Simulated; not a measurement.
**AlCl (aluminium monochloride) at RPA@PBE/STO-3G**

What is the electronic atomisation energy of AlCl (aluminium monochloride) at RPA@PBE/STO-3G? 

The calculation is run with an electronic-structure code.

32 further runs of the same task are left out: 32 set aside as unsound or not needed.

## (1) The molecule

AlCl has 2 atoms, charge 0, and is taken as a singlet. SMILES: `[Al][Cl]`. The bond length is the measured one.

Bond lengths: Al1–Cl2 2.130 Å.

## (2) A single-point energy at RPA@PBE/STO-3G

molecule.yaml

```yaml
crystal:
  periodic: [false, false, false]
  atoms:
    - {symbol: Al, position_ang: [0.000000, 0.000000, 0.000000]}
    - {symbol: Cl, position_ang: [0.000000, 0.000000, 2.130113]}
basis:
  gaussian: {orbitals: STO-3G}
correlation: {method: rpa, frozen_orbitals: {Al: 5, Cl: 5}}
hamiltonian: {xc: {name: PBE}}
accuracy: high
total_charge: 0
```

Run with:

```sh
$ dft run molecule.yaml --threads 1 --pin off --max-ram 2610MiB --events-out events.jsonl --progress --plain --runs-dir runs
```

Log:

```text
Warning: RAYON_NUM_THREADS=1 ignored (pool sized by the plan → 1); use --threads N
Functional definition: PBE
  name "PBE"
  parameter kappa = 0.804
  parameter beta = 0.06672455060314922
  exchange = pbe_x(kappa = kappa, mu = beta*pi^2/3)
  correlation = pbe_c(beta = beta)
296 factors; integrals over basis functions are off by at most 4.8e-9 eV
mean field evaluation 1: about -18893.8437 eV, gradient 1.5e1 eV
mean field evaluation 2: about -18893.8459 eV, gradient 1.5e1 eV
mean field evaluation 4: about -18895.0156 eV, gradient 1.0e0 eV
mean field evaluation 8: about -18895.0170 eV, gradient 7.0e-3 eV
mean field -18895.01702896 eV, -694.3790683116 hartree, gradient 8.2e-8 eV, S^2 0.000000; 0 other end points of the search recorded, 0 dependent functions left out
10 core orbitals not correlated: weight in the atoms' cores, before any rotation towards them, 0.999 or more for the frozen orbitals, at most 0.000 for the correlated occupied ones
reference -18875.01303257 eV, -693.6439350037 hartree; 5, 5 occupied and 3, 3 virtual orbitals, 296 factors
Total energy: -18876.98722077 eV, -693.7164850817 hartree
```

Run time: 1.4 s. Hardware: 1 thread of Arm Neoverse N1, shared host.

## (3) The Al atom, same level

input.yaml

```yaml
crystal:
  periodic: [false, false, false]
  atoms:
    - {symbol: Al, position_ang: [0.000000, 0.000000, 0.000000]}
basis:
  gaussian:
    orbitals: STO-3G
magnetization:
  spin_polarized: true
  initial_magnetization: 1
hamiltonian:
  xc: pbe
correlation:
  method: rpa
  frozen_orbitals: {Al: 5}
accuracy: high
```

Run the same way, it converges to -238.91265 Eh (log not shown).

## (4) The Cl atom, same level

input.yaml

```yaml
crystal:
  periodic: [false, false, false]
  atoms:
    - {symbol: Cl, position_ang: [0.000000, 0.000000, 0.000000]}
basis:
  gaussian: {orbitals: STO-3G}
magnetization: {spin_polarized: true, initial_magnetization: 1}
hamiltonian: {xc: {name: PBE}}
correlation: {method: rpa, frozen_orbitals: {Cl: 5}}
accuracy: high
```

Run the same way, it converges to -454.57165 Eh (log not shown).

## (5) Outcome

Level: RPA@PBE/STO-3G, 10 core orbitals frozen.

| quantity | value |
| --- | --- |
| molecule: total energy | -693.71649 Eh |
| molecule: RPA correlation energy (valence) | -72.6 mEh |
| Al atom: total energy | -238.91265 Eh |
| Al atom: RPA correlation energy (valence) | -57.5 mEh |
| Al atom: ⟨S²⟩ of the reference determinant | 0.750 |
| Cl atom: total energy | -454.57165 Eh |
| Cl atom: RPA correlation energy (valence) | -29.7 mEh |
| Cl atom: ⟨S²⟩ of the reference determinant | 0.750 |
| electronic atomisation energy | 6.318 eV |

What this shows: Taking the molecule apart into free atoms costs 6.32 eV (610 kJ/mol), before zero-point energy and without spin-orbit coupling. In a minimal basis such a difference can be off by several eV, whatever the method.
